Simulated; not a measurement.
# MoPd: a trial structure relaxed, part 2 of 2

Aim: relax a trial structure of MoPd and see where it ends.

DFT PBE, scalar-relativistic, plane waves, PAW. The steps go on from the part before.

### Step 5. Final relaxation

The end of the coarse run is made exact in the group found at a tolerance of 0.06 Å and reduced to its primitive cell.

File input.yaml:

```yaml
crystal:
  lattice:
    - [0.0, 2.6057728796, 2.6057728796]
    - [2.6057728796, 0.0, 2.6057728796]
    - [2.6057728796, 2.6057728796, 0.0]
  atoms:
    - { symbol: Mo, position: [0.0, 0.0, 0.0] }
    - { symbol: Pd, position: [0.5, 0.5, 0.5] }
basis:
  ecutwfc: 420
kpoints:
  mp_grid: { grid: [18, 18, 18] }
hamiltonian:
  xc: pbe
scf:
  occupations: { method: gaussian, width: 0.1 }
output:
  forces: true
  stress: true
  eigenvalues: true
relax:
  adjacent_minimum: "off"
  f_tol: 0.01
  max_steps: 80
  cell: { stress_tol: 0.05 }
```

On the command line:

```bash
> dft run input.yaml --threads 1 --pin off --max-ram 2560MiB --backend cpu --events-out ev --progress --plain --runs-dir out
```

Log, cut to the lines that bear on the results:

```text
Warning: RAYON_NUM_THREADS=1 ignored (pool sized by the plan → 1); use --threads N
[...]
Pseudopotentials: kind: paw
Pseudopotential: Mo, paw, valence charge 14, recommended cutoff 420 eV (normal), Mo.paw
Pseudopotential: Pd, paw, valence charge 18, recommended cutoff 420 eV (normal), Pd.paw
Functional definition: PBE
[...]
Crystal: 2 atoms, lattice volume = 35.387 Å³
Basis set: ecut = 420 eV, 701 PW (Γ), exchange–correlation on 50×50×50 points (8 copies of the dense FFT grid, shifted against one another)
Bands: 20, of which v1, the nominal top of the filled ones, is band 16 counted from 1 (15 counted from 0)
Symmetry: 48 space group operations
Space group: Fm-3m (ITA 225), of the structure as read, at distance tolerance 3.3e-5 Å
k-points: 195 of 5832
[...]
SCF iter   1: F=—  HF=-11926.690521 eV  |F-HF|=—  |Δ(HF+E_count)|=         —  Δρ=1.15e-2  dr2=6.67e-2  ethr=1.77e-3  ⟨swp⟩=5.0  Hψ=17199  notcnv=0
[...]
       -0.000337      -0.000000      -0.000000
       -0.000000      -0.000337      -0.000000
       -0.000000      -0.000000      -0.000337
  P = ⅓ Tr σ = -0.0003 GPa (-0.003 kbar)
--- Band table (eV; the first three rows and the last of 195) ---
  k-point 0: bands = ["-67.8284", "-43.9557", "-33.5478", "-33.5478", "-33.5478", "-17.9665", "-17.9665", "-17.9665", "10.5849", "12.1126", "12.1126", "12.6767", "12.6767", "12.6767", "18.5705", "18.5705", "18.5705", "20.3314", "20.3314", "26.2517"]
[...]
--- Relaxed structure (3 steps of the walk, 3 accepted, 1 SCFs on fresh bases) ---
  F+E_penalty+E_count = -11926.68089196 eV   max|allowed force component| = 1.551e-29 eV/Å   (the final SCF, on the basis selected at the relaxed cell)
  cell:  # Å, volume = 35.4184 Å³
    - [2.675070317270185e-34, 2.606552415139025, 2.606552415139025]
    - [2.606552415139025, 3.6304525734381076e-34, 2.606552415139025]
    - [2.606552415139025, 2.606552415139025, 6.369215041119491e-36]
  atoms:
    - { symbol: Mo, position: [-2.165335639013313e-37, 1.804446365804165e-37, 2.6465213365613243e-37] }
    - { symbol: Pd, position: [0.5, 0.5, 0.5] }
```

Wall time 15 s (1 thread of Intel Xeon 6975P-C (Granite Rapids), shared host); peak memory 0.48 GiB.

Step by step:

| step | energy from step 1 (eV/cell) | largest force component (eV/Å) | pressure (GPa) | volume (Å³) |
| --- | --- | --- | --- | --- |
| 1 | 0.0000 | 0.0000 | 0.15 | 35.39 |
| 2 | 0.0000 | 0.0000 | -0.14 | 35.45 |
| 3 | 0.0000 | 0.0000 | 0.00 | 35.42 |
| 4 | 0.0000 | 0.0000 | 0.00 | 35.42 |

Step 1 is the start. Step 4 repeats the geometry before it on a plane-wave basis chosen anew for that cell, so its energy need not be comparable with the rows above.

Lengths and angles in the start's conventional setting:

|  | before | after | change |
| --- | --- | --- | --- |
| a (Å) | 5.212 | 5.213 | 0.0 % |
| b (Å) | 5.212 | 5.213 | 0.0 % |
| c (Å) | 5.212 | 5.213 | 0.0 % |
| volume (Å³/atom) | 17.69 | 17.71 | +0.1 % |
| shortest distance (Å) | 2.606 | 2.607 | 0.0 % |
| space group (0.01 Å) | Fm-3m | Fm-3m | same |

Forces and stress were held to the start's 48 operations: a distortion of lower symmetry was not tested.

### Step 6. Variant: dispersion d3bj, occupations.method tetrahedron_uncorrected, ecutwfc left out, width left out

input.yaml, as its differences from that of step 5:

```diff
@@ -8,4 +8,2 @@
     - { symbol: Pd, position: [0.5, 0.5, 0.5] }
-basis:
-  ecutwfc: 420
 kpoints:
@@ -14,8 +12,9 @@
   xc: pbe
+  dispersion: d3bj
 scf:
-  occupations: { method: gaussian, width: 0.1 }
+  occupations: { method: tetrahedron_uncorrected }
 output:
   forces: true
+  eigenvalues: true
   stress: true
-  eigenvalues: true
 relax:
```

On the command line:

```bash
> dft run input.yaml --threads 1 --pin off --max-ram 2560MiB --backend cpu --events-out ev --progress --plain --runs-dir out
```

Log, cut to the lines that bear on the results:

```text
Warning: relax: with tetrahedron occupations the Hellmann–Feynman forces and the energy need not agree along the walk (scf.occupations.method in the input reference, under Limitations); prefer a smearing scheme for the relaxation and re-run the relaxed geometry with tetrahedron [...]
Warning: RAYON_NUM_THREADS=1 ignored (pool sized by the plan → 1); use --threads N
[...]
[... 4 set-up lines as earlier in the session ...]
[...]
Crystal: 2 atoms, lattice volume = 35.387 Å³
Basis set: ecut = 420 eV, 701 PW (Γ), exchange–correlation on 50×50×50 points (8 copies of the dense FFT grid, shifted against one another)
Bands: 20, of which v1, the nominal top of the filled ones, is band 16 counted from 1 (15 counted from 0)
[... 2 set-up lines as earlier in the session ...]
k-points: 195 of 5832
[...]
  atom   2  Pd     0.00000000     0.00000000     0.00000000
[...]
--- Stress (GPa, compression-positive) ---
       -0.002420      -0.000000      -0.000000
       -0.000000      -0.002420      -0.000000
       -0.000000      -0.000000      -0.002420
  P = ⅓ Tr σ = -0.0024 GPa (-0.024 kbar)
--- Band table (eV; the first three rows and the last of 195) ---
  k-point 0: bands = ["-67.2301", "-43.2382", "-32.9545", "-32.9545", "-32.9545", "-17.2547", "-17.2547", "-17.2547", "11.1144", "12.6052", "12.6052", "13.1769", "13.1769", "13.1769", "19.3384", "19.3384", "19.3384", "21.1891", "21.1891", "26.8918"]
[...]
--- Relaxed structure (4 steps of the walk, 4 accepted, 1 SCFs on fresh bases) ---
  F+E_penalty+E_count = -11927.85740566 eV   max|allowed force component| = 3.747e-29 eV/Å   (the final SCF, on the basis selected at the relaxed cell)
  cell:  # Å, volume = 34.3499 Å³
    - [1.3311873320853957e-33, 2.580072714754504, 2.580072714754504]
    - [2.580072714754504, -2.7419256867105163e-33, 2.580072714754504]
    - [2.580072714754504, 2.580072714754504, 5.63675531139075e-34]
  atoms:
    - { symbol: Mo, position: [5.774228371431972e-36, -6.159176929529899e-36, -7.314022603772215e-36] }
    - { symbol: Pd, position: [0.5, 0.5, 0.5] }
```

It took 14 s on 1 thread of Intel Xeon 6975P-C (Granite Rapids), shared host; peak memory 0.47 GiB.

```csv
run,ending,energy change,pressure (GPa),gap (eV),force (eV/Å),cycles,time
step 5,converged,0,0.0,0.00,0.00,-,15 s
variant,converged,-592.5 meV/atom (σ→0) (offset of the dispersion model),0.0,0.00,0.00,30,14 s
```

Changing the dispersion term and smearing moves the energy by -592.5 meV/atom (σ→0 values), and the final volume goes from 35.42 to 34.35 Å³.

### Step 7. Summary of results

What follows sums up all 2 parts. Changes of volume or cell count from the first structure of part 1.

```
                              quantity                                                                      value
symmetry at the end (tolerance 0.05 Å)                                                space group Fm-3m (No. 225)
                     conventional cell  a = 5.213 Å, b = 5.213 Å, c = 5.213 Å, α = 90.00°, β = 90.00°, γ = 90.00°
                                volume                                                              17.71 Å³/atom
              energy over the elements                                                              +1.10 eV/atom
                       gap on the mesh                                                               none (metal)
```

**Reading.** The space group Fm-3m (No. 225) is kept, and the volume per atom grows by 22.1 % from the first guess. The formation energy is positive, so the separate elements lie lower. No finished test with a distortion of lower symmetry is shown, so the end may be a saddle point. Other magnetic orders were not searched.
